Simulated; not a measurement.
# Al5Rh: a trial structure relaxed, part 3 of 4

Aim: relax a trial structure of Al5Rh and see where it ends.

DFT PBE, scalar-relativistic, plane waves, PAW. The steps go on from the part before.

### 9 Coarse relaxation (after the kick)

Contents of input.yaml:

```yaml
crystal:
  lattice:
    - [3.9344702689, 0.0, 0.0]
    - [-0.1536067275, 5.0379635616, 0.0]
    - [-0.0730126779, -1.0169287621, 12.0873022133]
  atoms:
    - { symbol: Al, position: [0.5150510724, 0.8699688634, 0.9963860908] }
    - { symbol: Al, position: [0.5318840401, 0.0659922828, 0.4816431425] }
    - { symbol: Al, position: [0.0159992358, 0.6409673869, 0.1245662378] }
    - { symbol: Al, position: [0.0393903898, 0.3947067745, 0.6037528479] }
    - { symbol: Al, position: [0.0106019821, 0.2891525347, 0.9193199092] }
    - { symbol: Al, position: [0.0288263705, 0.7731611921, 0.3938040531] }
    - { symbol: Al, position: [0.0289512007, 0.1436142922, 0.1462122196] }
    - { symbol: Al, position: [0.6200639654, 0.8063016526, 0.6566271031] }
    - { symbol: Al, position: [0.0423091601, 0.276017738, 0.3616272491] }
    - { symbol: Al, position: [0.1220388237, 0.8175715625, 0.7992199703] }
    - { symbol: Rh, position: [0.516117154, 0.3750642492, 0.0442090939] }
    - { symbol: Rh, position: [0.5287666053, 0.5474814712, 0.4726320828] }
basis:
  ecutwfc: 420
kpoints:
  mp_grid: { grid: [4, 4, 2] }
hamiltonian:
  xc: pbe
scf:
  occupations: { method: gaussian, width: 0.1 }
  lower_state_search: "off"
output:
  forces: true
  stress: true
  eigenvalues: true
relax:
  adjacent_minimum: "off"
  f_tol: 0.04
  max_steps: 70
  cell: { stress_tol: 0.4 }
```

Run with:

```console
$ dft run input.yaml --threads 1 --pin off --max-ram 2560MiB --backend cpu --events-out ev --progress --plain --runs-dir out
```

What it wrote:

```text
Warning: RAYON_NUM_THREADS=1 ignored (pool sized by the plan → 1); use --threads N
Engine: dft, x86_64-unknown-linux-gnu
Pseudopotentials: kind: paw
Pseudopotential: Al, paw, valence charge 3, recommended cutoff 420 eV (normal), Al.paw
Pseudopotential: Rh, paw, valence charge 17, recommended cutoff 420 eV (normal), Rh.paw
Functional definition: PBE
  parameter kappa = 0.804
  parameter beta = 0.06672455060314922
  exchange = pbe_x(kappa = kappa, mu = beta*pi^2/3)
  correlation = pbe_c(beta = beta)
Crystal: 12 atoms, lattice volume = 239.591 Å³
Basis set: ecut = 420 eV, 4721 PW (Γ), exchange–correlation on 54×72×180 points (8 copies of the dense FFT grid, shifted against one another)
Bands: 44, of which v1, the nominal top of the filled ones, is band 32 counted from 1 (31 counted from 0)
Symmetry: 1 space group operations
Space group: P1 (ITA 1), of the structure as read, at distance tolerance 6.2e-5 Å
k-points: 20 of 32 (time reversal used)
Non-local potential: Al, projectors of the file, l = 0: 2, l = 1: 2, l = 2: 1
Non-local potential: Rh, projectors of the file, l = 0: 3, l = 1: 2, l = 2: 2, l = 3: 1
PAW form: soft (Blöchl's): semilocal exchange-correlation on the pseudo side does not see the compensation charge
PAW one-centre angular grid: Al, 110 points (default); XC on 64 Gauss nodes
PAW one-centre angular grid: Rh, 590 points (default); XC on 64 Gauss nodes
Initial density: superposition of atomic densities (neutral atoms: chi_scale 0, normalization atom), corrected by the library's trained network
Initial wavefunctions: pseudopotential atomic-orbital guess
Functional: x = pbe(κ = 0.804, μ = 0.2195149727645171), c = pbe(β = 0.06672455060314922)
SCF iter   1: F=—  HF=-18181.832663 eV  |F-HF|=—  |Δ(HF+E_count)|=         —  Δρ=3.92e-3  dr2=5.95e-2  ethr=1.77e-3  ⟨swp⟩=7.5  Hψ=4131  notcnv=0
preconditioner: auto → Kerker (q_TF=auto, 2.189 Å⁻¹)  [metal: Δε(μ)=0.017 eV  Ē_g=5.949 eV  σ=0.100 eV  W_gap=0.10  n_scr=44 (ndim 8)  ℏωp=16.6 eV  f_vac=0.000  D(μ)=5.72/eV (n_scr^D=34)]
SCF iter   2: F=—  HF=-18181.829298 eV  |F-HF|=—  |Δ(HF+E_count)|=   3.36e-3  Δρ=2.11e-3  dr2=2.26e-2  ethr=9.30e-5  ⟨swp⟩=1.0  Hψ=1040  notcnv=0  defer=4
SCF iter   3: F=—  HF=-18181.826805 eV  |F-HF|=—  |Δ(HF+E_count)|=   2.49e-3  Δρ=4.18e-4  dr2=7.24e-4  ethr=3.54e-5  ⟨swp⟩=2.5  Hψ=1225  notcnv=0  defer=4
SCF iter   4: F=—  HF=-18181.826760 eV  |F-HF|=—  |Δ(HF+E_count)|=   4.54e-5  Δρ=2.01e-4  dr2=1.79e-4  ethr=1.13e-6  ⟨swp⟩=2.2  Hψ=1219  notcnv=0  defer=4
SCF iter   5: F=—  HF=-18181.826754 eV  |F-HF|=—  |Δ(HF+E_count)|=   5.64e-6  Δρ=5.71e-5  dr2=1.50e-5  ethr=2.79e-7  ⟨swp⟩=2.3  Hψ=1185  notcnv=0  defer=4
SCF iter   6: F=—  HF=-18181.827046 eV  |F-HF|=—  |Δ(HF+E_count)|=   2.91e-4  Δρ=1.63e-5  dr2=1.38e-6  ethr=2.35e-8  ⟨swp⟩=2.1  Hψ=1153  notcnv=0  defer=4
SCF iter   7: F=—  HF=-18181.827046 eV  |F-HF|=—  |Δ(HF+E_count)|=   2.69e-7  Δρ=5.30e-6  dr2=1.51e-7  ethr=2.16e-9  ⟨swp⟩=2.0  Hψ=1120  notcnv=0  defer=4
SCF iter   8: F=-18181.827046 eV  HF=-18181.827046 eV  |F-HF|=4.37e-9  |Δ(HF+E_count)|=   3.91e-8  Δρ=2.52e-6  dr2=2.33e-8  ethr=1.56e-10  ⟨swp⟩=11.4  Hψ=3747  notcnv=0
SCF 1 converged in 8 iterations: F = -18181.827046 eV  dr2 = 2.33e-8
relax step   1: F+E_penalty+E_count = -18181.82704593 eV  Δ(F+E_penalty+E_count) = +0.000e0 eV  max|allowed force component| = 3.647e-1 eV/Å  Δτ_max = 0.0000 Å  P = -0.401 GPa  Ω = 239.591 Å³  (8 SCF iters, dr2 threshold 1.00e-7 eV, accepted)
Crystal: 12 atoms, lattice volume = 232.614 Å³
Basis set: ecut = 420 eV, 4567 PW (Γ), exchange–correlation on 54×72×180 points (8 copies of the dense FFT grid, shifted against one another)
Initial density: handed on by an earlier stage of this run
Initial wavefunctions: those handed on with the density
iter 1 solved again at ethr=8.03e-4 eV; its pass at ethr=3.10e-3 eV (dr2=5.14e-1 eV) is discarded
SCF iter   1: F=—  HF=-18182.244356 eV  |F-HF|=—  |Δ(HF+E_count)|=         —  Δρ=8.96e-3  dr2=5.24e-1  ethr=8.03e-4  ⟨swp⟩=1.4  Hψ=4756  notcnv=0
preconditioner: auto → Kerker (q_TF=auto, 2.200 Å⁻¹)  [metal: Δε(μ)=0.005 eV  Ē_g=5.985 eV  σ=0.100 eV  W_gap=0.03  n_scr=44 (ndim 8)  ℏωp=16.9 eV  f_vac=0.000  D(μ)=8.12/eV (n_scr^D=60)]
SCF iter   2: F=—  HF=-18182.196158 eV  |F-HF|=—  |Δ(HF+E_count)|=   4.82e-2  Δρ=4.82e-3  dr2=1.78e-1  ethr=8.03e-4  ⟨swp⟩=1.0  Hψ=880  notcnv=0
SCF iter   3: F=—  HF=-18182.174465 eV  |F-HF|=—  |Δ(HF+E_count)|=   2.17e-2  Δρ=8.61e-4  dr2=5.00e-3  ethr=2.79e-4  ⟨swp⟩=1.1  Hψ=903  notcnv=0
SCF iter   4: F=—  HF=-18182.174485 eV  |F-HF|=—  |Δ(HF+E_count)|=   2.01e-5  Δρ=2.97e-4  dr2=4.15e-4  ethr=7.81e-6  ⟨swp⟩=2.5  Hψ=1243  notcnv=0
SCF iter   5: F=—  HF=-18182.174581 eV  |F-HF|=—  |Δ(HF+E_count)|=   9.62e-5  Δρ=1.20e-4  dr2=4.85e-5  ethr=6.49e-7  ⟨swp⟩=2.4  Hψ=1328  notcnv=0
SCF iter   6: F=—  HF=-18182.174581 eV  |F-HF|=—  |Δ(HF+E_count)|=   3.16e-7  Δρ=5.63e-5  dr2=1.06e-5  ethr=7.57e-8  ⟨swp⟩=2.5  Hψ=1496  notcnv=0
SCF iter   7: F=—  HF=-18182.174581 eV  |F-HF|=—  |Δ(HF+E_count)|=   5.75e-8  Δρ=1.53e-5  dr2=1.56e-6  ethr=1.65e-8  ⟨swp⟩=2.8  Hψ=1469  notcnv=0
SCF iter   8: F=-18182.174581 eV  HF=-18182.174582 eV  |F-HF|=1.21e-7  |Δ(HF+E_count)|=   1.97e-7  Δρ=1.01e-5  dr2=2.52e-7  ethr=1.87e-9  ⟨swp⟩=7.8  Hψ=3526  notcnv=0
SCF 2 converged in 8 iterations: F = -18182.174581 eV  dr2 = 2.52e-7
relax step   2: F+E_penalty+E_count = -18182.17458144 eV  Δ(F+E_penalty+E_count) = -3.475e-1 eV  max|allowed force component| = 4.214e-1 eV/Å  Δτ_max = 0.1971 Å  P = -0.105 GPa  Ω = 232.614 Å³  energy of the carried Pulay correction = +2.269e-3 eV  (8 SCF iters, dr2 threshold 1.20e-6 eV, accepted)
Crystal: 12 atoms, lattice volume = 225.791 Å³
Basis set: ecut = 420 eV, 4441 PW (Γ), exchange–correlation on 54×72×180 points (8 copies of the dense FFT grid, shifted against one another)
iter 1 solved again at ethr=8.30e-4 eV; its pass at ethr=3.10e-3 eV (dr2=5.31e-1 eV) is discarded
SCF iter   1: F=—  HF=-18182.734770 eV  |F-HF|=—  |Δ(HF+E_count)|=         —  Δρ=1.19e-2  dr2=5.36e-1  ethr=8.30e-4  ⟨swp⟩=1.5  Hψ=5274  notcnv=0
preconditioner: auto → Kerker (q_TF=auto, 2.211 Å⁻¹)  [metal: Δε(μ)=0.009 eV  Ē_g=6.040 eV  σ=0.100 eV  W_gap=0.05  n_scr=44 (ndim 8)  ℏωp=17.1 eV  f_vac=0.000  D(μ)=6.47/eV (n_scr^D=44)]
SCF iter   2: F=—  HF=-18182.667782 eV  |F-HF|=—  |Δ(HF+E_count)|=   6.70e-2  Δρ=6.52e-3  dr2=1.67e-1  ethr=8.30e-4  ⟨swp⟩=1.0  Hψ=880  notcnv=0
SCF iter   3: F=—  HF=-18182.640278 eV  |F-HF|=—  |Δ(HF+E_count)|=   2.75e-2  Δρ=1.18e-3  dr2=5.44e-3  ethr=2.61e-4  ⟨swp⟩=2.2  Hψ=1397  notcnv=0
SCF iter   4: F=—  HF=-18182.639332 eV  |F-HF|=—  |Δ(HF+E_count)|=   9.46e-4  Δρ=3.32e-4  dr2=2.55e-4  ethr=8.50e-6  ⟨swp⟩=2.1  Hψ=1407  notcnv=0
SCF iter   5: F=—  HF=-18182.639567 eV  |F-HF|=—  |Δ(HF+E_count)|=   2.35e-4  Δρ=1.32e-4  dr2=3.39e-5  ethr=3.98e-7  ⟨swp⟩=2.1  Hψ=1340  notcnv=0
SCF iter   6: F=—  HF=-18182.639568 eV  |F-HF|=—  |Δ(HF+E_count)|=   1.50e-6  Δρ=4.89e-5  dr2=4.40e-6  ethr=5.30e-8  ⟨swp⟩=2.5  Hψ=1501  notcnv=0
SCF iter   7: F=-18182.639568 eV  HF=-18182.639569 eV  |F-HF|=3.90e-7  |Δ(HF+E_count)|=   2.83e-7  Δρ=1.87e-5  dr2=9.12e-7  ethr=1.87e-9  ⟨swp⟩=8.4  Hψ=3954  notcnv=0
SCF 3 converged in 7 iterations: F = -18182.639568 eV  dr2 = 9.12e-7
relax step   3: F+E_penalty+E_count = -18182.63956814 eV  Δ(F+E_penalty+E_count) = -4.650e-1 eV  max|allowed force component| = 5.973e-1 eV/Å  Δτ_max = 0.1946 Å  P = -0.010 GPa  Ω = 225.791 Å³  energy of the carried Pulay correction = +4.553e-3 eV  (7 SCF iters, dr2 threshold 1.20e-6 eV, accepted)
[... from here on, the SCF cycles and remarks between the steps are left out ...]
relax step   4: F+E_penalty+E_count = -18182.90171942 eV  Δ(F+E_penalty+E_count) = -2.622e-1 eV  max|allowed force component| = 4.367e-1 eV/Å  Δτ_max = 0.1940 Å  P = -0.223 GPa  Ω = 221.288 Å³  energy of the carried Pulay correction = +6.098e-3 eV  (7 SCF iters, dr2 threshold 1.20e-6 eV, accepted)
relax step   5: F+E_penalty+E_count = -18183.15627073 eV  Δ(F+E_penalty+E_count) = -2.546e-1 eV  max|allowed force component| = 4.361e-1 eV/Å  Δτ_max = 0.1949 Å  P = -0.178 GPa  Ω = 217.557 Å³  energy of the carried Pulay correction = +7.401e-3 eV  (7 SCF iters, dr2 threshold 1.20e-6 eV, accepted)
relax step   6: F+E_penalty+E_count = -18183.49780119 eV  Δ(F+E_penalty+E_count) = -3.415e-1 eV  max|allowed force component| = 4.996e-1 eV/Å  Δτ_max = 0.1950 Å  P = -0.464 GPa  Ω = 213.767 Å³  energy of the carried Pulay correction = +8.747e-3 eV  (7 SCF iters, dr2 threshold 1.20e-6 eV, accepted)
relax step   7: F+E_penalty+E_count = -18183.87822124 eV  Δ(F+E_penalty+E_count) = -3.804e-1 eV  max|allowed force component| = 6.434e-1 eV/Å  Δτ_max = 0.1950 Å  P = -0.298 GPa  Ω = 208.929 Å³  energy of the carried Pulay correction = +1.050e-2 eV  (7 SCF iters, dr2 threshold 1.20e-6 eV, accepted)
relax step   8: F+E_penalty+E_count = -18184.26619999 eV  Δ(F+E_penalty+E_count) = -3.880e-1 eV  max|allowed force component| = 4.688e-1 eV/Å  Δτ_max = 0.1953 Å  P = -0.368 GPa  Ω = 205.479 Å³  energy of the carried Pulay correction = +1.177e-2 eV  (7 SCF iters, dr2 threshold 1.20e-6 eV, accepted)
relax step   9: F+E_penalty+E_count = -18184.46621242 eV  Δ(F+E_penalty+E_count) = -2.000e-1 eV  max|allowed force component| = 2.374e-1 eV/Å  Δτ_max = 0.1951 Å  P = +0.243 GPa  Ω = 200.903 Å³  energy of the carried Pulay correction = +1.349e-2 eV  (7 SCF iters, dr2 threshold 1.20e-6 eV, accepted)
relax step  10: F+E_penalty+E_count = -18184.37276582 eV  Δ(F+E_penalty+E_count) = +9.345e-2 eV  max|allowed force component| = 6.449e-1 eV/Å  Δτ_max = 0.0959 Å  P = -0.407 GPa  Ω = 202.364 Å³  energy of the carried Pulay correction = +1.294e-2 eV  (6 SCF iters, dr2 threshold 1.20e-6 eV, rejected (line search))
relax step  11: F+E_penalty+E_count = -18184.49080040 eV  Δ(F+E_penalty+E_count) = -2.459e-2 eV  max|allowed force component| = 4.975e-2 eV/Å  Δτ_max = 0.0488 Å  P = -0.113 GPa  Ω = 201.040 Å³  energy of the carried Pulay correction = +1.344e-2 eV  (8 SCF iters, accepted)
relax step  12: F+E_penalty+E_count = -18184.49247406 eV  Δ(F+E_penalty+E_count) = -1.674e-3 eV  max|allowed force component| = 1.533e-2 eV/Å  Δτ_max = 0.0320 Å  P = -0.006 GPa  Ω = 200.699 Å³  energy of the carried Pulay correction = +1.357e-2 eV  (6 SCF iters, dr2 threshold 1.55e-7 eV, accepted)
Basis set: ecut = 420 eV, 3953 PW (Γ), exchange–correlation on 48×72×160 points (8 copies of the dense FFT grid, shifted against one another)
Initial wavefunctions: pseudopotential atomic-orbital guess (no wavefunctions were taken with the density)
iter 1 solved again at ethr=7.45e-7 eV; its pass at ethr=3.10e-3 eV (dr2=4.77e-4 eV) is discarded
SCF iter   1: F=—  HF=-18184.488845 eV  |F-HF|=—  |Δ(HF+E_count)|=         —  Δρ=3.53e-4  dr2=1.69e-5  ethr=7.45e-7  ⟨swp⟩=3.0  Hψ=6283  notcnv=0
preconditioner: auto → Kerker (q_TF=auto, 2.255 Å⁻¹)  [metal: Δε(μ)=0.069 eV  Ē_g=6.446 eV  σ=0.100 eV  W_gap=0.37  n_scr=36 (ndim 8)  ℏωp=18.2 eV  f_vac=0.000  D(μ)=2.60/eV (n_scr^D=10)]
SCF iter   2: F=—  HF=-18184.489135 eV  |F-HF|=—  |Δ(HF+E_count)|=   2.90e-4  Δρ=1.77e-4  dr2=3.90e-6  ethr=2.65e-8  ⟨swp⟩=2.2  Hψ=1498  notcnv=0
SCF iter   3: F=—  HF=-18184.489226 eV  |F-HF|=—  |Δ(HF+E_count)|=   9.13e-5  Δρ=1.91e-5  dr2=6.45e-8  ethr=6.10e-9  ⟨swp⟩=2.1  Hψ=1441  notcnv=0
iter 4 did not close the SCF: its close was put off for the readings that it lacked (scf_convergence_deferred on its scf_iter line)
SCF iter   4: F=-18184.489227 eV  HF=-18184.489227 eV  |F-HF|=4.40e-10  |Δ(HF+E_count)|=   9.87e-7  Δρ=1.67e-6  dr2=3.95e-9  ethr=1.01e-10  ⟨swp⟩=2.9  Hψ=1619  notcnv=0
iter 5 did not close the SCF: its close was put off for the readings that it lacked (scf_convergence_deferred on its scf_iter line)
SCF iter   5: F=-18184.489227 eV  HF=-18184.489227 eV  |F-HF|=3.17e-10  |Δ(HF+E_count)|=   2.13e-9  Δρ=3.19e-7  dr2=4.37e-10  ethr=6.17e-12  ⟨swp⟩=2.0  Hψ=1416  notcnv=0
SCF iter   6: F=-18184.489227 eV  HF=-18184.489227 eV  |F-HF|=3.64e-12  |Δ(HF+E_count)|=  6.55e-11  Δρ=9.68e-8  dr2=1.86e-11  ethr=1.00e-12  ⟨swp⟩=3.8  Hψ=2668  notcnv=0
SCF 13 converged in 6 iterations: F = -18184.489227 eV  dr2 = 1.86e-11
relax step  13: F+E_penalty+E_count = -18184.48922714 eV  Δ(F+E_penalty+E_count) = +3.247e-3 eV  max|allowed force component| = 1.512e-2 eV/Å  Δτ_max = 0.0000 Å  P = -0.021 GPa  Ω = 200.699 Å³  stress off target by 1.75e-1 GPa  SCF on the basis re-selected at this cell (its energy is not comparable with the rows above)  (6 SCF iters)
basis re-selected at this cell: Δ(F+E_penalty+E_count) = +3.247e-3 eV, ΔP = -0.014 GPa vs the last step (what re-selecting the basis moved, of the pressure what is left beyond the Pulay correction that the steps carried, after the strain that the cell walked since its last selection, with what the two solves' SCF thresholds leave and, on support functions, any second-order correction that the steps lacked; it is no measure of the basis error at this ecutwfc). The dense FFT grid was sized anew with the basis: this SCF ran on 24×36×80 points, the steps before it on 27×36×90, so part of this shift can come from that change (see relax.cell in the input reference). This SCF's stress stands 1.75e-1 GPa from its target on what of the cell is left free (relax.cell.stress_tol is 4.00e-1 GPa) and its largest allowed force component is 1.51e-2 eV/Å (relax.f_tol is 4.00e-2 eV/Å): within both
SCF converged after 6 iterations
Free energy (F): -18184.489227 eV
Harris-Foulkes:  -18184.489227 eV  (|F-HF|=3.64e-12)
Internal energy: -18184.476239 eV  (E = F + TS)
E sigma→0 (E₀):  -18184.482733 eV
Entropy (-TS):   -0.012988 eV (-1.082 meV/atom)
Fermi energy:    9.467532 eV
--- Per-component energies (eV) ---
  E_band       = -464.396397
  E_kinetic    = 1381.023321
  E_local      = -6805.049101  (includes V_loc(G=0)·N_el)
  E_nonlocal   = 813.861747
  E_hartree    = 2788.345883
  E_xc         = -842.396074
  E_vxc        = -848.390377  (∫ρ·V_xc dr)
  E_paw        = -11849.918371  (= ΣΔE_a)
  E_vpaw       = -582.535736  (= ΣTr[D̂ρ^β])
  E_aug_tail   = 0.001751  (compensation charges beyond the density's cutoff)
  E_ewald      = -3670.345395
  E_smearing   = -0.012988  (= −TS)
  E_closure    = -0.000000  (closes the sum)
  Σ components = -18184.489227   (vs F -18184.489227, Δ=0.00e0)
--- Forces (eV/Å), atoms counted from 1 ---
  atom   1  Al    -0.00615595     0.00007084    -0.00795587
  atom   2  Al     0.00609400     0.01512313     0.00230184
  atom   3  Al     0.00513932    -0.00884673     0.00157015
  atom   4  Al     0.01154972    -0.00144030     0.00115297
  atom   5  Al     0.00295539     0.00999347     0.00465119
  atom   6  Al    -0.00827684    -0.00570863     0.00468226
  atom   7  Al     0.00243284     0.00731025    -0.00595179
  atom   8  Al    -0.00538679    -0.00682010    -0.00229759
  atom   9  Al    -0.00220400     0.00837688     0.00681133
  atom  10  Al     0.00562150    -0.00879999    -0.00533218
  atom  11  Rh     0.00065744     0.00128521     0.00177348
  atom  12  Rh    -0.01242656    -0.01054538    -0.00140610
  max |Σ_I F_I| component: 1.34e-6 eV/Å
--- Stress (GPa, compression-positive) ---
       -0.025909      -0.033833       0.134208
       -0.033833      -0.010327       0.035030
        0.134208       0.035030      -0.026502
  P = ⅓ Tr σ = -0.0209 GPa (-0.209 kbar)
--- Band table (eV; the first three rows and the last of 20) ---
  k-point 0: bands = ["-69.1745", "-69.1311", "-37.1833", "-37.1417", "-37.0748", "-37.0692", "-37.0413", "-36.9634", "-1.2349", "-0.2291", "0.2206", "2.9047", "3.2849", "3.7482", "4.0395", "4.5169", "4.7458", "4.8045", "5.1412", "5.8704", "6.1274", "6.4336", "6.5017", "6.6879", "6.7432", "6.8503", "7.0033", "7.1811", "7.6397", "8.4421", "9.3436", "9.6083", "9.9528", "10.3510", "10.7332", "11.4203", "11.6826", "12.5921", "13.3037", "14.0185", "14.0977", "14.2356", "14.8609", "14.9800"]
  k-point 1: bands = ["-69.1745", "-69.1311", "-37.1833", "-37.1417", "-37.0748", "-37.0692", "-37.0413", "-36.9634", "-1.0939", "-0.7270", "1.1423", "1.6514", "3.6871", "3.7783", "4.3039", "4.5456", "5.0055", "5.0426", "5.1801", "5.5009", "6.2916", "6.4618", "6.5597", "6.6953", "6.7359", "6.7981", "6.8499", "7.0027", "7.6560", "7.9545", "9.0329", "9.1591", "10.8513", "10.9232", "11.0541", "11.3543", "12.3097", "12.6035", "13.1555", "13.4502", "13.6795", "13.7639", "14.0776", "14.3557"]
  k-point 2: bands = ["-69.1745", "-69.1311", "-37.1835", "-37.1419", "-37.0748", "-37.0692", "-37.0413", "-36.9634", "-0.9066", "0.0854", "0.5206", "1.8639", "2.7263", "2.8682", "3.5193", "3.9011", "5.0108", "5.2379", "5.4413", "5.9144", "6.1729", "6.5281", "6.6822", "6.7260", "6.8061", "6.9646", "7.0994", "7.4899", "8.2310", "8.7502", "9.6590", "9.8351", "11.1649", "11.1701", "11.3057", "12.1453", "12.1555", "12.6360", "12.7668", "13.0438", "13.8893", "14.0992", "14.3861", "14.7073"]
  k-point 19: bands = ["-69.1728", "-69.1295", "-37.1805", "-37.1388", "-37.0777", "-37.0716", "-37.0658", "-36.9996", "2.2470", "2.6506", "3.1341", "3.2595", "3.2833", "3.8903", "3.9716", "4.2181", "4.2934", "4.5845", "5.1040", "5.1948", "5.3642", "5.5772", "5.8401", "6.2601", "6.7106", "6.8707", "6.9572", "7.3279", "7.6706", "7.7520", "7.9123", "8.3980", "8.7933", "8.8258", "9.5693", "10.2110", "10.9324", "11.5906", "11.7397", "11.9623", "12.1883", "13.0776", "13.1537", "13.4576"]
--- Relaxed structure (12 steps of the walk, 11 accepted, 1 SCFs on fresh bases) ---
  F+E_penalty+E_count = -18184.48922714 eV   max|allowed force component| = 1.512e-2 eV/Å   (the final SCF, on the basis selected at the relaxed cell)
  cell:  # Å, volume = 200.6988 Å³
    - [3.35856448485215, 0.047082586244679384, 0.007508426924845767]
    - [-0.07083488416019887, 5.274927938808215, 0.242475883576422]
    - [-0.05142771043346546, -0.48354348392733226, 11.304103010739825]
  atoms:
    - { symbol: Al, position: [0.5415058337445621, 0.8908153145428622, 0.9942362875305685] }
    - { symbol: Al, position: [0.5424384422430285, 0.11084110364891916, 0.49876644605684717] }
    - { symbol: Al, position: [0.04236449455935748, 0.6255495159813718, 0.13883051926648726] }
    - { symbol: Al, position: [0.04253719124967821, 0.41067286342644105, 0.6366813213434318] }
    - { symbol: Al, position: [0.04011318199441806, 0.13305600335798265, 0.8402079794771771] }
    - { symbol: Al, position: [0.041729915676779104, 0.8636716226445736, 0.3526885443126197] }
    - { symbol: Al, position: [0.042585526743218256, 0.1367654864479771, 0.14405679267693738] }
    - { symbol: Al, position: [0.5404939104868292, 0.8405316390478373, 0.6917053871506843] }
    - { symbol: Al, position: [0.041478725750309746, 0.3710380131147732, 0.35638273964977535] }
    - { symbol: Al, position: [0.0406571959296359, 0.6194544887340256, 0.8565224018996451] }
    - { symbol: Rh, position: [0.5414487102970605, 0.38579585665086047, 0.0013935717328345636] }
    - { symbol: Rh, position: [0.5426468712251223, 0.6118080925023747, 0.48852800900299165] }
```

It took 3.6 min on 1 thread of Intel Xeon at 2.70GHz, shared host; peak memory 0.52 GiB.

Relaxation path:

```
step  energy from step 1 (eV/cell)  largest force component (eV/Å)  pressure (GPa)  volume (Å³)
   1                        0.0000                          0.3647           -0.40       239.59
   2                       -0.3475                          0.4214           -0.10       232.61
   3                       -0.8125                          0.5973           -0.01       225.79
   4                       -1.0747                          0.4367           -0.22       221.29
   5                       -1.3292                          0.4361           -0.18       217.56
   6                       -1.6708                          0.4996           -0.46       213.77
   7                       -2.0512                          0.6434           -0.30       208.93
   8                       -2.4392                          0.4688           -0.37       205.48
   9                       -2.6392                          0.2374            0.24       200.90
  10                       -2.5457                          0.6449           -0.41       202.36
  11                       -2.6638                          0.0498           -0.11       201.04
  12                       -2.6654                          0.0153           -0.01       200.70
  13                       -2.6622                          0.0151           -0.02       200.70
```

Step 1 is the start. Step 13 repeats the geometry before it on a plane-wave basis chosen anew for that cell, so its energy need not be comparable with the rows above. Step 10 was tried and not accepted.

|  | before | after | change |
| --- | --- | --- | --- |
| a (Å) | 3.934 | 3.359 | -14.6 % |
| b (Å) | 5.040 | 5.281 | +4.8 % |
| c (Å) | 12.130 | 11.315 | -6.7 % |
| α (°) | 94.80 | 89.81 | -5.3 % |
| β (°) | 90.34 | 90.17 | -0.2 % |
| γ (°) | 91.75 | 89.96 | -1.9 % |
| volume (Å³/atom) | 19.97 | 16.72 | -16.2 % |
| shortest distance (Å) | 2.439 | 2.576 | +5.6 % |
| space group (0.01 Å) | P1 | P1 | same |

(Continued in part 4 of 4.)
